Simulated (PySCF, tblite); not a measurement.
# C5H7N3: changes of charge, part 4 of 4

tblite 0.8.0 and PySCF 2.14.0. Atoms count from 0. Earlier steps stand in the parts before.

### Step 29. Single point (C5H7N3): PBE0/6-31G* in tetrahydrofuran

Geometry: B3LYP/6-31G*.

Job settings and geometry (Å):

```
{"job": {"kind": "sp", "xc": "PBE0", "basis": "6-31G*", "grid": 2, "solvent": "tetrahydrofuran"}, "charge": 0, "multiplicity": 1}
C     -2.286590    -0.782140     0.120337
C     -1.016094     0.012377    -0.012261
C     -1.020730     1.395005    -0.284313
N      0.100185     2.094296    -0.411260
N      1.270870     1.459380    -0.274928
C      1.254600     0.145836    -0.014317
C      2.584826    -0.537466     0.135217
N      0.147791    -0.615153     0.126002
H     -2.055431    -1.794285     0.458898
H     -2.976091    -0.311044     0.830195
H     -2.806457    -0.845243    -0.843849
H     -1.947390     1.952473    -0.401163
H      3.394289     0.179359    -0.012092
H      2.670855    -0.987489     1.130677
H      2.676548    -1.350039    -0.593984
```

Log:

```text
final grid: 126624 points
cycle   1  E = -358.5566684049  dE = -5.293e-04  |g| = 5.434e-02  |ddm| = 2.302e-01
cycle   2  E = -358.5549707609  dE =  1.698e-03  |g| = 9.881e-02  |ddm| = 1.461e-01
cycle   3  E = -358.5574066181  dE = -2.436e-03  |g| = 4.564e-03  |ddm| = 8.920e-02
cycle   4  E = -358.5574105712  dE = -3.953e-06  |g| = 2.298e-03  |ddm| = 6.170e-03
cycle   5  E = -358.5574116904  dE = -1.119e-06  |g| = 4.609e-04  |ddm| = 2.145e-03
cycle   6  E = -358.5574117366  dE = -4.614e-08  |g| = 1.849e-04  |ddm| = 7.024e-04
cycle   7  E = -358.5574117443  dE = -7.681e-09  |g| = 6.836e-05  |ddm| = 2.327e-04
converged SCF energy = -358.5574117443
```

Wall time 6 s (1 thread of Arm Neoverse V1, shared host); peak memory 0.69 GiB.

### Step 30. Single point (C5H7N3+ (doublet), C[C]1C=[N+]=NC(C)=N1): PBE0/6-31G* in tetrahydrofuran

Geometry: B3LYP/6-31G*.

Job settings and geometry (Å):

```
{"job": {"kind": "sp", "xc": "PBE0", "basis": "6-31G*", "grid": 2, "solvent": "tetrahydrofuran"}, "charge": 1, "multiplicity": 2}
C     -2.296183    -0.786138     0.124035
C     -1.035493     0.013992    -0.012232
C     -1.080483     1.421215    -0.291400
N      0.093429     2.009043    -0.400104
N      1.186934     1.436584    -0.277367
C      1.297128     0.100909    -0.009248
C      2.630106    -0.534382     0.130991
N      0.148594    -0.560378     0.113003
H     -2.070657    -1.785506     0.497638
H     -2.998707    -0.285106     0.798430
H     -2.783437    -0.872757    -0.855848
H     -1.990683     1.997727    -0.410910
H      3.423864     0.199826    -0.012412
H      2.717137    -0.988502     1.125050
H      2.730916    -1.341867    -0.603590
```

Log:

```text
final grid: 126624 points
cycle   1  E = -358.3234834324  dE = -2.286e-04  |g| = 2.078e-02  |ddm| = 1.072e-01
cycle   2  E = -358.3229738608  dE =  5.096e-04  |g| = 3.769e-02  |ddm| = 5.064e-02
cycle   3  E = -358.3236913856  dE = -7.175e-04  |g| = 5.419e-03  |ddm| = 3.472e-02
cycle   4  E = -358.3237043644  dE = -1.298e-05  |g| = 1.596e-03  |ddm| = 5.714e-03
cycle   5  E = -358.3237054526  dE = -1.088e-06  |g| = 4.080e-04  |ddm| = 1.615e-03
cycle   6  E = -358.3237055189  dE = -6.623e-08  |g| = 2.621e-04  |ddm| = 5.244e-04
cycle   7  E = -358.3237055498  dE = -3.096e-08  |g| = 6.205e-05  |ddm| = 2.310e-04
cycle   8  E = -358.3237055537  dE = -3.882e-09  |g| = 4.250e-05  |ddm| = 1.179e-04
converged SCF energy = -358.3237055537
```

Run time: 10 s. Hardware: 1 thread of Arm Neoverse V1, shared host; peak memory 0.69 GiB.

### Step 31. Single point (C₅H₇N₃− (doublet)): PBE0/6-31G*

Geometry: B3LYP/6-31G*, that of another charge or spin state.

Job settings and geometry (Å):

```
{"job": {"kind": "sp", "xc": "PBE0", "basis": "6-31G*", "grid": 2}, "charge": -1, "multiplicity": 2}
C     -2.286590    -0.782140     0.120337
C     -1.016094     0.012377    -0.012261
C     -1.020730     1.395005    -0.284313
N      0.100185     2.094296    -0.411260
N      1.270870     1.459380    -0.274928
C      1.254600     0.145836    -0.014317
C      2.584826    -0.537466     0.135217
N      0.147791    -0.615153     0.126002
H     -2.055431    -1.794285     0.458898
H     -2.976091    -0.311044     0.830195
H     -2.806457    -0.845243    -0.843849
H     -1.947390     1.952473    -0.401163
H      3.394289     0.179359    -0.012092
H      2.670855    -0.987489     1.130677
H      2.676548    -1.350039    -0.593984
```

Log:

```text
final grid: 126624 points
cycle   1  E = -358.4894407611  dE =  2.091e-03  |g| = 2.886e-01  |ddm| = 1.017e+00
cycle   2  E = -358.4674047446  dE =  2.204e-02  |g| = 3.697e-01  |ddm| = 8.966e-01
cycle   3  E = -358.5288011255  dE = -6.140e-02  |g| = 7.037e-02  |ddm| = 4.276e-01
cycle   4  E = -358.5311054147  dE = -2.304e-03  |g| = 1.902e-02  |ddm| = 9.389e-02
cycle   5  E = -358.5312823028  dE = -1.769e-04  |g| = 7.343e-03  |ddm| = 2.788e-02
cycle   6  E = -358.5313215961  dE = -3.929e-05  |g| = 2.031e-03  |ddm| = 1.258e-02
cycle   7  E = -358.5313259408  dE = -4.345e-06  |g| = 1.223e-03  |ddm| = 4.569e-03
cycle   8  E = -358.5313276879  dE = -1.747e-06  |g| = 6.700e-04  |ddm| = 3.614e-03
cycle   9  E = -358.5313281196  dE = -4.318e-07  |g| = 2.565e-04  |ddm| = 1.352e-03
cycle  10  E = -358.5313283878  dE = -2.681e-07  |g| = 2.371e-04  |ddm| = 1.711e-03
cycle  11  E = -358.5313286381  dE = -2.503e-07  |g| = 1.411e-04  |ddm| = 2.228e-03
cycle  12  E = -358.5313287492  dE = -1.112e-07  |g| = 8.194e-05  |ddm| = 1.793e-03
cycle  13  E = -358.5313287797  dE = -3.047e-08  |g| = 5.169e-05  |ddm| = 9.922e-04
cycle  14  E = -358.5313287856  dE = -5.855e-09  |g| = 3.344e-05  |ddm| = 3.373e-04
converged SCF energy = -358.5313287856
```

Wall time 15 s (1 thread of Arm Neoverse V1, shared host); peak memory 0.65 GiB.

### Step 32. Single point (C₅H₇N₃): PBE0/6-31G*

Geometry: B3LYP/6-31G*, that of another charge or spin state.

Job settings and geometry (Å):

```
{"job": {"kind": "sp", "xc": "PBE0", "basis": "6-31G*", "grid": 2}, "charge": 0, "multiplicity": 1}
C     -2.296433    -0.724088     0.192714
C     -1.024353     0.056901     0.025006
C     -1.000825     1.419133    -0.177532
N      0.118366     2.169010    -0.334222
N      1.319857     1.433460    -0.274588
C      1.245110     0.126154    -0.078008
C      2.582729    -0.589042    -0.026149
N      0.161066    -0.670060     0.084742
H     -2.324417    -1.252527     1.160984
H     -3.181194    -0.075846     0.133688
H     -2.395333    -1.507901    -0.577567
H     -1.940437     1.980986    -0.222313
H      3.398494     0.123572    -0.179006
H      2.715160    -1.093255     0.941544
H      2.631234    -1.372037    -0.795840
```

Log:

```text
coarse grid: 12960 points
cycle   1  E = -358.5602908734  dE =  1.032e+00  |g| = 4.284e-01  |ddm| = 3.985e+00
cycle   2  E = -358.5485471617  dE =  1.174e-02  |g| = 4.952e-01  |ddm| = 7.741e-01
cycle   3  E = -358.6001855100  dE = -5.164e-02  |g| = 1.382e-01  |ddm| = 4.659e-01
cycle   4  E = -358.6040857113  dE = -3.900e-03  |g| = 5.224e-02  |ddm| = 1.545e-01
cycle   5  E = -358.6047432774  dE = -6.576e-04  |g| = 1.131e-02  |ddm| = 5.331e-02
cycle   6  E = -358.6047654961  dE = -2.222e-05  |g| = 5.626e-03  |ddm| = 1.437e-02
cycle   7  E = -358.6047728202  dE = -7.324e-06  |g| = 1.897e-03  |ddm| = 6.596e-03
final grid: 126624 points
cycle   8  E = -358.5354566681  dE = -3.218e-05  |g| = 6.983e-03  |ddm| = 2.596e-02
cycle   9  E = -358.5354490259  dE =  7.642e-06  |g| = 8.945e-03  |ddm| = 1.578e-02
cycle  10  E = -358.5354679042  dE = -1.888e-05  |g| = 2.847e-03  |ddm| = 1.024e-02
cycle  11  E = -358.5354699925  dE = -2.088e-06  |g| = 3.069e-04  |ddm| = 2.867e-03
cycle  12  E = -358.5354700096  dE = -1.703e-08  |g| = 1.662e-04  |ddm| = 4.185e-04
cycle  13  E = -358.5354700155  dE = -5.960e-09  |g| = 6.366e-05  |ddm| = 1.906e-04
converged SCF energy = -358.5354700155
```

Wall time 5.8 s (1 thread of Arm Neoverse V1, shared host); peak memory 0.65 GiB.

### Step 33. Single point (C5H7N3− (doublet), C[C]1C=N[N-]C(C)=N1): PBE0/6-31G*

Geometry: B3LYP/6-31G*.

Settings changed since step 32:

```diff
@@ -1,2 +1,2 @@
-{"job": {"kind": "sp", "xc": "PBE0", "basis": "6-31G*", "grid": 2}, "charge": 0, "multiplicity": 1}
+{"job": {"kind": "sp", "xc": "PBE0", "basis": "6-31G*", "grid": 2}, "charge": -1, "multiplicity": 2}
 C     -2.296433    -0.724088     0.192714
```

Log:

```text
final grid: 126624 points
cycle   1  E = -358.5014961382  dE =  2.584e-03  |g| = 2.864e-01  |ddm| = 9.800e-01
cycle   2  E = -358.4754113068  dE =  2.608e-02  |g| = 3.795e-01  |ddm| = 8.835e-01
cycle   3  E = -358.5402171898  dE = -6.481e-02  |g| = 7.937e-02  |ddm| = 4.294e-01
cycle   4  E = -358.5432343610  dE = -3.017e-03  |g| = 1.844e-02  |ddm| = 1.028e-01
cycle   5  E = -358.5433975911  dE = -1.632e-04  |g| = 9.012e-03  |ddm| = 2.782e-02
cycle   6  E = -358.5434510223  dE = -5.343e-05  |g| = 3.020e-03  |ddm| = 1.360e-02
cycle   7  E = -358.5434573079  dE = -6.286e-06  |g| = 1.646e-03  |ddm| = 4.994e-03
cycle   8  E = -358.5434597523  dE = -2.444e-06  |g| = 6.407e-04  |ddm| = 3.324e-03
cycle   9  E = -358.5434600077  dE = -2.554e-07  |g| = 1.706e-04  |ddm| = 8.408e-04
cycle  10  E = -358.5434600492  dE = -4.147e-08  |g| = 1.011e-04  |ddm| = 4.129e-04
cycle  11  E = -358.5434600642  dE = -1.503e-08  |g| = 6.618e-05  |ddm| = 2.858e-04
cycle  12  E = -358.5434600696  dE = -5.382e-09  |g| = 3.726e-05  |ddm| = 1.661e-04
converged SCF energy = -358.5434600696
```

It took 13 s on 1 thread of Arm Neoverse V1, shared host; peak memory 0.58 GiB.

### Step 34. Single point (C₅H₇N₃− (doublet), C[C]1C=N[N-]C(C)=N1): PBE0/6-31G* in tetrahydrofuran

Geometry: B3LYP/6-31G*.

Settings changed since step 33:

```diff
@@ -1,2 +1,2 @@
-{"job": {"kind": "sp", "xc": "PBE0", "basis": "6-31G*", "grid": 2}, "charge": -1, "multiplicity": 2}
+{"job": {"kind": "sp", "xc": "PBE0", "basis": "6-31G*", "grid": 2, "solvent": "tetrahydrofuran"}, "charge": -1, "multiplicity": 2}
 C     -2.296433    -0.724088     0.192714
```

Log:

```text
final grid: 126624 points
cycle   1  E = -358.6272909534  dE = -2.306e-03  |g| = 3.931e-02  |ddm| = 2.659e-01
cycle   2  E = -358.6261847030  dE =  1.106e-03  |g| = 6.192e-02  |ddm| = 1.169e-01
cycle   3  E = -358.6280196554  dE = -1.835e-03  |g| = 9.234e-03  |ddm| = 6.907e-02
cycle   4  E = -358.6280617687  dE = -4.211e-05  |g| = 2.133e-03  |ddm| = 1.192e-02
cycle   5  E = -358.6280638029  dE = -2.034e-06  |g| = 8.350e-04  |ddm| = 2.844e-03
cycle   6  E = -358.6280643103  dE = -5.074e-07  |g| = 2.488e-04  |ddm| = 1.422e-03
cycle   7  E = -358.6280644068  dE = -9.651e-08  |g| = 1.026e-04  |ddm| = 7.404e-04
cycle   8  E = -358.6280644298  dE = -2.303e-08  |g| = 9.990e-05  |ddm| = 4.560e-04
cycle   9  E = -358.6280644405  dE = -1.071e-08  |g| = 2.588e-05  |ddm| = 2.723e-04
cycle  10  E = -358.6280644419  dE = -1.338e-09  |g| = 2.127e-05  |ddm| = 1.051e-04
converged SCF energy = -358.6280644419
```

It took 12 s on 1 thread of Arm Neoverse V1, shared host; peak memory 0.68 GiB.

### Step 35. Changes of charge: PBE0/6-31G*

This step combines the energies above: geometries from B3LYP/6-31G*, zero-point and thermal terms from GFN2-xTB.

Job settings and geometry (Å):

```
{"job": {"kind": "rx", "dirs": [1, -1], "geom": {"xc": "B3LYP", "basis": "6-31G*", "grid": 1}, "level": {"xc": "PBE0", "basis": "6-31G*", "solvents": ["tetrahydrofuran"]}}, "charge": 0, "multiplicity": 1}
C     -2.286590    -0.782140     0.120337
C     -1.016094     0.012377    -0.012261
C     -1.020730     1.395005    -0.284313
N      0.100185     2.094296    -0.411260
N      1.270870     1.459380    -0.274928
C      1.254600     0.145836    -0.014317
C      2.584826    -0.537466     0.135217
N      0.147791    -0.615153     0.126002
H     -2.055431    -1.794285     0.458898
H     -2.976091    -0.311044     0.830195
H     -2.806457    -0.845243    -0.843849
H     -1.947390     1.952473    -0.401163
H      3.394289     0.179359    -0.012092
H      2.670855    -0.987489     1.130677
H      2.676548    -1.350039    -0.593984
```

Output (the driver's rows laid out field by field):

```text
ionisation and electron attachment, PBE0/6-31G* // B3LYP/6-31G*

row 1
  change                  oxidation
  charge                  1
  multiplicity            2
  vertical_ev             8.7197
  vertical_s2             0.757
  formula                 C5H7N3
  smiles                  C[C]1C=[N+]=NC(C)=N1
  kept                    yes
  pieces                  1
  point_group             C1
  adiabatic_electronic_ev 8.1218
  adiabatic_ev            8.0949
  free_energy_ev          8.0855
  s2                      0.755
  bonds_moved             3 4 1.339 1.24; 4 5 1.339 1.367; 1 2 1.409 1.435; 5 6 1.503 1.483
  spin_on                 4 N 0.398; 3 N 0.344; 7 N 0.194
  charge_moved            4 N 0.205; 3 N 0.205; 7 N 0.128
  vertical_back_ev        7.6035
  relaxation_parent_ev    0.5183
  relaxation_ion_ev       0.5979
  reorganisation_ev       1.1162
  solution                solvent tetrahydrofuran, absolute_potential_v 6.3232, solvation_parent_kj -25.3, solvation_ion_kj -195.34

row 2
  change                  reduction
  charge                  -1
  multiplicity            2
  vertical_ev             -0.4475
  vertical_s2             0.764
  formula                 C5H7N3
  smiles                  C[C]1C=N[N-]C(C)=N1
  kept                    yes
  pieces                  1
  point_group             Cs
  faults                  imaginary_mode
  adiabatic_electronic_ev -0.1174
  adiabatic_ev            -0.048
  free_energy_ev          -0.0422
  s2                      0.766
  bonds_moved             3 4 1.339 1.41; 1 7 1.329 1.392; 1 2 1.409 1.377; 2 3 1.327 1.356
  spin_on                 3 N 0.442; 7 N 0.318; 1 C 0.209; 4 N 0.144
  charge_moved            3 N -0.208; 7 N -0.189; 4 N -0.137; 1 C -0.13
  vertical_back_ev        0.2174
  relaxation_parent_ev    0.3348
  relaxation_ion_ev       0.3301
  reorganisation_ev       0.6649
  solution                solvent tetrahydrofuran, absolute_potential_v 1.9978, solvation_parent_kj -25.3, solvation_ion_kj -222.13
```

Wall time 1.7 min (1 thread of Arm Neoverse V1, shared host); peak memory 0.68 GiB.

Energy taken up on oxidation, or given off on reduction (eV; adiabatic with zero-point energy):

```csv
change,product,vertical,adiabatic,free energy,reorganisation,⟨S²⟩
oxidation (multiplicity 2),C[C]1C=[N+]=NC(C)=N1,8.72,8.09,8.09,1.12,0.76
reduction (multiplicity 2),C[C]1C=N[N-]C(C)=N1,-0.45,-0.05,-0.04,0.66,0.77
```

On oxidation to multiplicity 2 charge changes most on N4 (+0.20 e), N3 (+0.20 e), N7 (+0.13 e); the spin sits on N4 (0.40), N3 (0.34), N7 (0.19); the bond N3–N4 goes from 1.339 to 1.240 Å; the absolute potential is 6.32 V in tetrahydrofuran.

On reduction to multiplicity 2 charge changes most on N3 (-0.21 e), N7 (-0.19 e), N4 (-0.14 e); the spin sits on N3 (0.44), N7 (0.32), C1 (0.21); the bond N3–N4 goes from 1.339 to 1.410 Å; the absolute potential is 2.00 V in tetrahydrofuran.

The driver flags rows whose values are rough: an imaginary mode (reduction).

### Step 36. Results

This closing draws on all 4 parts.

```
                                   quantity                                                                          value
  strongest single infrared mode (GFN2-xTB)                                                          1516 cm⁻¹, 128 km/mol
               zero-point energy (GFN2-xTB)                                                                  72.5 kcal/mol
                                point group                                                                             C1
       rotational constants (main isotopes)                                                           3.78, 1.92, 1.30 GHz
ionisation energy (PBE0-D3(BJ)/ma-def2-SVP)                                            vertical 8.93 eV, adiabatic 8.23 eV
electron affinity (PBE0-D3(BJ)/ma-def2-SVP)                                            vertical 0.17 eV, adiabatic 0.48 eV
            ionisation energy (PBE0/6-31G*)                                            vertical 8.72 eV, adiabatic 8.09 eV
            electron affinity (PBE0/6-31G*)  vertical -0.45 eV, adiabatic -0.05 eV (unbound: the value hangs on the basis)
```

**Reading.** No mode is imaginary among the 39: a minimum at this level. The strongest single mode, at 1516 cm⁻¹, is spread over several atoms, C1, N7, C2, N3 among them. GFN2-xTB is a fitted tight-binding method: band positions and strengths are rough. Its intensities can rank the bands wrongly. Relaxing lowered the energy by 0.073 eV in 5 steps; the close pair that moved most is N3–N4, from 1.304 to 1.339 Å (B3LYP/6-31G*). No frequency check was run at this level, so the end point may be a saddle. At PBE0-D3(BJ)/ma-def2-SVP, relaxation with the zero-point term after oxidation moves the energy taken up from 8.93 eV (vertical) to 8.23 eV (adiabatic, with zero-point energy). At PBE0-D3(BJ)/ma-def2-SVP, relaxation with the zero-point term after reduction moves the energy given off from 0.17 eV (vertical) to 0.48 eV (adiabatic, with zero-point energy). The driver flags rows whose values are rough: an imaginary mode (reduction).
